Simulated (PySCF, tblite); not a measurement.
# C5H6O3: Lewis adducts, NMR shifts, part 4 of 4

tblite 0.8.0 and PySCF 2.14.0. Atoms count from 0.

## Step 27: NMR shifts (C5H6FO3−, CO[C@@]1(F)C=C([O-])OC1): GIAO PBE0/pcSseg-1

The job: settings as JSON, then the geometry in Å.

```
{"job": {"kind": "nmr", "xc": "PBE0", "basis": "pcSseg-1", "pop": false}, "charge": -1, "multiplicity": 1}
C     -2.183560    -0.477422     0.061809
O     -0.960302    -0.992745    -0.361470
C      0.048281    -0.035620    -0.551634
C      0.303116     0.978201     0.444710
C      1.676138     1.035442     0.739188
O      2.356523     1.762362     1.451304
O      2.340900     0.003710     0.033404
C      1.396561    -0.745634    -0.682498
H     -2.878841    -1.323956     0.171699
H     -2.605513     0.235268    -0.671006
H     -2.084169     0.034627     1.037555
H     -0.397936     1.740960     0.775933
H      1.308510    -1.761639    -0.259820
H      1.691731    -0.819179    -1.742072
F     -0.305926     0.526050    -1.866701
```

With the program's defaults for keys left out, this is: GIAO PBE0/pcSseg-1 NMR shielding, non-relativistic, gas phase.

Standard output:

```text
coarse grid: 13496 points
cycle   1  E = -518.7394504280  dE =  1.512e+00  |g| = 1.155e+00  |ddm| = 3.536e+00
cycle   2  E = -518.3282554472  dE =  4.112e-01  |g| = 1.907e+00  |ddm| = 2.711e+00
cycle   3  E = -518.9600325137  dE = -6.318e-01  |g| = 3.300e-01  |ddm| = 1.988e+00
cycle   4  E = -518.9823159759  dE = -2.228e-02  |g| = 8.248e-02  |ddm| = 3.481e-01
cycle   5  E = -518.9832971700  dE = -9.812e-04  |g| = 3.036e-02  |ddm| = 6.685e-02
cycle   6  E = -518.9834797677  dE = -1.826e-04  |g| = 7.268e-03  |ddm| = 2.820e-02
cycle   7  E = -518.9834883418  dE = -8.574e-06  |g| = 2.751e-03  |ddm| = 6.985e-03
final grid: 133504 points
cycle   8  E = -519.0762324239  dE = -2.091e-05  |g| = 1.796e-02  |ddm| = 3.889e-02
cycle   9  E = -519.0761177932  dE =  1.146e-04  |g| = 3.051e-02  |ddm| = 3.518e-02
cycle  10  E = -519.0762903763  dE = -1.726e-04  |g| = 2.408e-03  |ddm| = 2.431e-02
cycle  11  E = -519.0762914424  dE = -1.066e-06  |g| = 4.916e-04  |ddm| = 2.145e-03
cycle  12  E = -519.0762914797  dE = -3.733e-08  |g| = 1.873e-04  |ddm| = 5.657e-04
cycle  13  E = -519.0762914870  dE = -7.306e-09  |g| = 3.637e-05  |ddm| = 1.614e-04
cycle  14  E = -519.0762914872  dE = -1.919e-10  |g| = 1.796e-05  |ddm| = 4.437e-05
converged SCF energy = -519.0762914872

GIAO shielding tensors (ppm)
atom      isotropic    diamagn.    paramagn.     s11        s22        s33       span
  0 C      134.380     243.541    -109.161    109.821    111.338    181.980     72.159
  1 O      240.462     398.614    -158.152    121.772    280.308    319.306    197.533
  2 C       46.310     242.787    -196.477     10.666     56.248     72.017     61.350
  3 C      140.853     257.515    -116.662    102.663    145.839    174.058     71.395
  4 C        9.828     245.260    -235.432    -87.978     36.432     81.030    169.008
  5 O       50.371     400.463    -350.092    -99.055    -21.109    271.276    370.331
  6 O      179.915     400.642    -220.727     42.151    170.375    327.219    285.068
  7 C      107.246     245.445    -138.198     88.519     97.469    135.750     47.231
  8 H       28.504      28.743      -0.239     24.283     26.584     34.644     10.361
  9 H       28.209      29.370      -1.161     24.108     26.255     34.264     10.157
 10 H       27.486      29.743      -2.258     23.415     26.880     32.161      8.746
 11 H       28.671      33.173      -4.502     25.457     29.777     30.780      5.323
 12 H       27.720      30.236      -2.516     23.985     28.426     30.748      6.763
 13 H       27.452      29.315      -1.863     24.225     27.697     30.433      6.208
 14 F      259.290     480.192    -220.902    118.988    251.921    406.961    287.973
```

It took 16 s on 1 thread of Intel Xeon 6975P-C, shared host; peak memory 1.1 GiB.

No reference compound was run at this level, so shieldings alone are listed. Atoms listed in one row are averaged.

| atoms | environment | σ (ppm) |
| --- | --- | --- |
| C4 | carbon bonded to C, 2 O | 9.8 |
| C2 | carbon bonded to 2 C, F, O | 46.3 |
| C7 | carbon bonded to C, O, 2 H | 107.2 |
| C0 | carbon bonded to O, 3 H | 134.4 |
| C3 | carbon bonded to 2 C, H | 140.9 |
| H13 | hydrogen on a carbon bonded to C, O | 27.45 |
| H12 | hydrogen on a carbon bonded to C, O | 27.72 |
| H8, H9, H10 | hydrogen on a carbon bonded to O | 28.07 |
| H11 | hydrogen on a carbon bonded to 2 C | 28.67 |
| O5 | oxygen bonded to C | 50.4 |
| O6 | oxygen bonded to 2 C | 179.9 |
| O1 | oxygen bonded to 2 C | 240.5 |
| F14 | fluorine bonded to C | 259.3 |

Ring of atoms C2, C3, C4, O6, C7: NICS(0) -6.8, NICS(1) -3.4, NICS(1)zz -3.6 ppm (means of both faces).

## Step 28: Spectra of the species

The job: settings as JSON, then the geometry in Å.

```
{"job": {"kind": "la", "atoms": [2, 4], "partners": ["H-", "F-"], "geom": {"xc": "PBE0", "basis": "ma-def2-SVP", "d3": "d3bj", "grid": 1}, "level": {"xc": "wB97X", "basis": "ma-def2-SVP", "d3": "d3bj", "solvents": ["dichloromethane"]}, "spectra": true}, "charge": 0, "multiplicity": 1}
C     -2.227254    -0.397578     0.056606
O     -0.992268    -1.007902    -0.260281
C      0.094490    -0.276074    -0.103579
C      0.284668     0.992485     0.310792
C      1.730048     1.252380     0.267397
O      2.340226     2.245435     0.540192
O      2.359366     0.111777    -0.168313
C      1.416069    -0.898584    -0.429601
H     -3.007472    -1.139505    -0.146603
H     -2.390285     0.494617    -0.569026
H     -2.255176    -0.110111     1.120020
H     -0.436131     1.740634     0.628375
H      1.616198    -1.781463     0.200524
H      1.469632    -1.207178    -1.487164
```

Standard output:

```text
nmr COC1=CC(=O)OC1 +0: GIAO PBE0/pcSseg-1 NMR shielding, non-relativistic, gas phase
nmr CO[C@H]1C=C([O-])OC1 -1: GIAO PBE0/pcSseg-1 NMR shielding, non-relativistic, gas phase
nmr CO[C@@]1(F)C=C([O-])OC1 -1: GIAO PBE0/pcSseg-1 NMR shielding, non-relativistic, gas phase
```

Wall time 41 s (1 thread of Intel Xeon 6975P-C, shared host); peak memory 1.1 GiB.

This step only lists the spectra that were run on the species above.

## Step 29: What came out

The summary covers parts 1 to 4.

```
                                                              quantity                                                                                    value
                             strongest single infrared mode (GFN2-xTB)                                                                    1664 cm⁻¹, 657 km/mol
                                          zero-point energy (GFN2-xTB)                                                                            65.0 kcal/mol
                                                           point group                                                                                       Cs
                                  rotational constants (main isotopes)                                                                     5.12, 1.41, 1.12 GHz
           binding enthalpy (−ΔH), H- at C2 (wB97X-D3(BJ)/ma-def2-SVP)                                                                             236.8 kJ/mol
           binding enthalpy (−ΔH), H- at C4 (wB97X-D3(BJ)/ma-def2-SVP)                                                                             117.5 kJ/mol
           binding enthalpy (−ΔH), F- at C2 (wB97X-D3(BJ)/ma-def2-SVP)                                                                             125.6 kJ/mol
           binding enthalpy (−ΔH), F- at C4 (wB97X-D3(BJ)/ma-def2-SVP)                                                                              59.5 kJ/mol
shieldings of C, H (PBE0/pcSseg-1, a mean where the table joins atoms)  C2 -1.1, C4 11.9, C3 91.0, C7 116.0, C0 126.2, H11 26.4, H12 26.9, H8 27.5 ppm and more
```

**Reading.** No mode is imaginary among the 36: a minimum at this level. The strongest single mode, at 1664 cm⁻¹, moves mainly C2 and C3. Unscaled tight-binding wavenumbers are off by several per cent, some by more. Its intensities can rank the bands wrongly. The optimisation took 4 steps and gained 0.020 eV; among the close pairs (by a distance rule), C3–H11 changed most, from 1.071 to 1.086 Å (PBE0/ma-def2-SVP). No frequency check was run at this level, so the end point may be a saddle. At wB97X-D3(BJ)/ma-def2-SVP the binding enthalpy (−ΔH) runs from 59.5 kJ/mol (F- at C4) to 236.8 kJ/mol (H- at C2). The driver flags rows whose values are rough: thermal terms taken from another structure (F-). At PBE0/pcSseg-1: Shielding is most anisotropic at O5 (span 603 ppm, paramagnetic term -478 ppm).
